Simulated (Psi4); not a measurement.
# C2F5 (pentafluoroethyl) at UBHLYP/cc-pVDZ

What is the vertical ionisation energy of C2F5 (pentafluoroethyl) at UBHLYP/cc-pVDZ? 

The calculation is run with Psi4 1.11.

## (1) The molecule

The species is C2F5 (7 atoms), meant as a doublet with charge 0. As SMILES, `F[C](F)C(F)(F)F`. The coordinates come from a PBE0-D4/def2-TZVP relaxation.

Bond lengths: F1–C2 1.312 Å, C2–F3 1.312 Å, C2–C4 1.514 Å, C4–F5 1.327 Å, C4–F6 1.327 Å, C4–F7 1.338 Å. Angles: F1–C2–F3 112.2°, F1–C2–C4 114.4°, F3–C2–C4 114.4°, C2–C4–F5 109.8°, C2–C4–F6 109.7°, C2–C4–F7 111.6°, F5–C4–F6 109.4°, F5–C4–F7 108.1°, F6–C4–F7 108.1°.

## (2) Energy and forces at UBHLYP/cc-pVDZ

input.inp

```
memory 2.2 GB

molecule geom {
  0 2
  F      2.94991917    -1.59874610     0.96933502
  C      0.60851071    -0.88518551     1.36655545
  F     -0.87707859    -2.79911903     1.89475280
  C     -0.43150006     0.90858032    -0.60567612
  F      1.09218611     2.88578187    -0.84058797
  F     -2.71137904     1.69340248     0.08171176
  F     -0.63063940    -0.20473293    -2.86607202
  units au
  symmetry c1
}

set basis cc-pVDZ
set reference uks
set puream true
set e_convergence 1e-09
set d_convergence 1e-08
set scf_type pk
set dft_radial_points 99
set dft_spherical_points 590
set maxiter 100

gradient("bhhlyp")
print_variables()
```

Command:

```
psi4 -i input.inp -o input.out -n 1
```

input.out:

```text
[...]
  Running in c1 symmetry.
[...]
  Nuclear repulsion =  346.112002489475856
[...]
  Multiplicity = 2
[...]
  Nalpha       = 29
  Nbeta        = 28
[...]
    Number of basis functions: 98
[...]
   @UKS iter   1:  -575.06916659674175   -2.77729e-01   5.35125e-03 DIIS/ADIIS
[...]
   @UKS iter  13:  -575.16188189792206   -5.79803e-12   7.68307e-09 DIIS
[...]
   @S^2 Observed:                7.533795837E-01
[...]
    Orbital Energies [Eh]
    ---------------------
    Alpha Occupied:
       1A    -25.389652     2A    -25.389646     3A    -25.379133
       4A    -25.379112     5A    -25.375505     6A    -10.884328
       7A    -10.803071     8A     -1.517755     9A     -1.488472
      10A     -1.432851    11A     -1.419289    12A     -1.417200
      13A     -0.918253    14A     -0.802561    15A     -0.737743
      16A     -0.725711    17A     -0.721620    18A     -0.687755
      19A     -0.664464    20A     -0.607005    21A     -0.590198
      22A     -0.587581    23A     -0.586400    24A     -0.558691
      25A     -0.547387    26A     -0.540916    27A     -0.527420
      28A     -0.501591    29A     -0.341154
    Alpha Virtual:
[...]
  @UKS Final Energy:  -575.16188189792206
   => Energetics <=
    Nuclear Repulsion Energy =            346.1120024894758558
    One-Electron Energy =               -1486.5577330111980245
    Two-Electron Energy =                 597.9583791201117720
    DFT Exchange-Correlation Energy =     -32.6745304963116112
    Empirical Dispersion Energy =           0.0000000000000000
    VV10 Nonlocal Energy =                  0.0000000000000000
    Total Energy =                       -575.1618818979220578
[...]
 Multipole Moments:
 ------------------------------------------------------------------------------------
     Multipole            Electronic (a.u.)      Nuclear  (a.u.)        Total (a.u.)
 ------------------------------------------------------------------------------------
 L = 1.  Multiply by 2.5417464519 to convert [e a0] to [Debye]
 Dipole X            :         -0.0099147            0.0623769            0.0524621
 Dipole Y            :         -0.0254454            0.0082463           -0.0171991
 Dipole Z            :         -0.0745323            0.2681329            0.1936006
 Magnitude           :                                                    0.2013189
[...]
  -Total Gradient:
     Atom            X                  Y                   Z
    ------   -----------------  -----------------  -----------------
       1        0.002200166653    -0.000519665507     0.000307062107
       2        0.001564812923    -0.002926533773     0.002729326798
       3       -0.001195922356    -0.001573466705     0.001114654988
       4       -0.000457357599     0.002209718529     0.000907337766
       5        0.004112418359     0.004830375397    -0.000497073915
       6       -0.005811661358     0.001697989969     0.001927718063
       7       -0.000410993684    -0.003737724402    -0.006506322140
[...]
```

Wall time 32 s (1 thread of Intel Xeon 6975P-C (Granite Rapids), shared host); peak memory 1.3 GiB.

## (3) The singlet cation: the energy at BHLYP/cc-pVDZ

calc.in

```
memory 2200 mb

molecule {
  1 1
  F
  C 1 1.312226
  F 2 1.312222 1 112.19077
  C 2 1.514308 3 114.38599 1 132.43862
  F 4 1.326761 2 109.75704 3 174.43932
  F 4 1.326779 5 109.3566 2 120.43374
  F 4 1.337522 5 108.14647 6 117.54788
  units angstrom
  symmetry c1
}

set globals {
  basis cc-pVDZ
  puream true
  e_convergence 1e-09
  d_convergence 1e-08
  scf_type pk
  dft_radial_points 99
  dft_spherical_points 590
}

energy_value, wavefunction = energy('bhhlyp', return_wfn=True)
oeprop(wavefunction, 'DIPOLE', 'MAYER_INDICES', 'WIBERG_LOWDIN_INDICES', title='BHHLYP')
print_variables()
```

Command:

```
psi4 calc.in calc.out -n 1
```

calc.out:

```text
[...]
  Running in c1 symmetry.
[...]
  Nuclear repulsion =  346.112020387941186
[...]
  Multiplicity = 1
[...]
  Nalpha       = 28
  Nbeta        = 28
[...]
    Number of basis functions: 98
[...]
   @RKS iter   1:  -574.59532394196231    1.96114e-01   6.68780e-03 ADIIS/DIIS
[...]
   @RKS iter  12:  -574.76320599823725   -1.47793e-11   7.51904e-09 DIIS
[...]
    Orbital Energies [Eh]
    ---------------------
    Doubly Occupied:
       1A    -25.744582     2A    -25.744569     3A    -25.628684
       4A    -25.610443     5A    -25.610425     6A    -11.232191
       7A    -11.160252     8A     -1.829130     9A     -1.763347
      10A     -1.749519    11A     -1.655200    12A     -1.650638
      13A     -1.219331    14A     -1.088197    15A     -1.031757
      16A     -1.010900    17A     -0.979785    18A     -0.943171
      19A     -0.940158    20A     -0.901577    21A     -0.885563
      22A     -0.875702    23A     -0.817256    24A     -0.813096
      25A     -0.780709    26A     -0.774400    27A     -0.767206
      28A     -0.753693
[...]
  @RKS Final Energy:  -574.76320599823725
   => Energetics <=
    Nuclear Repulsion Energy =            346.1120203879411861
    One-Electron Energy =               -1470.5180062828749215
    Two-Electron Energy =                 582.0387321696044864
    DFT Exchange-Correlation Energy =     -32.3959522729079410
    Empirical Dispersion Energy =           0.0000000000000000
    VV10 Nonlocal Energy =                  0.0000000000000000
    Total Energy =                       -574.7632059982372539
[...]
 Multipole Moments:
 ------------------------------------------------------------------------------------
     Multipole            Electronic (a.u.)      Nuclear  (a.u.)        Total (a.u.)
 ------------------------------------------------------------------------------------
 L = 1.  Multiply by 2.5417464519 to convert [e a0] to [Debye]
 Dipole X            :          0.9309528            0.2743546            1.2053073
 Dipole Y            :         -0.7517821           -0.0199863           -0.7717684
 Dipole Z            :         -0.5057084           -0.0135730           -0.5192814
 Magnitude           :                                                    1.5225128
[...]
```

Wall time 16 s (1 thread of Intel Xeon 6975P-C (Granite Rapids), shared host); peak memory 1.3 GiB.

## (4) Results

At UBHLYP/cc-pVDZ:

| quantity | value |
| --- | --- |
| doublet C2F5: total energy | -575.16188 Eh |
| doublet C2F5: dipole moment | 0.51 D |
| doublet C2F5: HOMO energy (highest over α and β) | -9.28 eV |
| doublet C2F5: LUMO energy (lowest over α and β) | -1.20 eV |
| doublet C2F5: ⟨S²⟩ | 0.753 |
| doublet C2F5: largest force on an atom | 0.386 eV/Å |
| singlet cation: total energy | -574.76321 Eh |
| singlet cation: HOMO energy | -20.51 eV |
| singlet cation: LUMO energy | -12.24 eV |
| singlet cation: HOMO–LUMO gap | 8.27 eV |
| vertical ionisation energy (to the singlet cation) | 10.849 eV |

In words: Removing an electron at fixed nuclei costs 10.85 eV (1047 kJ/mol). The largest force (doublet C2F5) is 0.39 eV/Å: the shape isn't a stationary point for this species at this level. Only the singlet of the ionised species was computed; a triplet could lie lower.
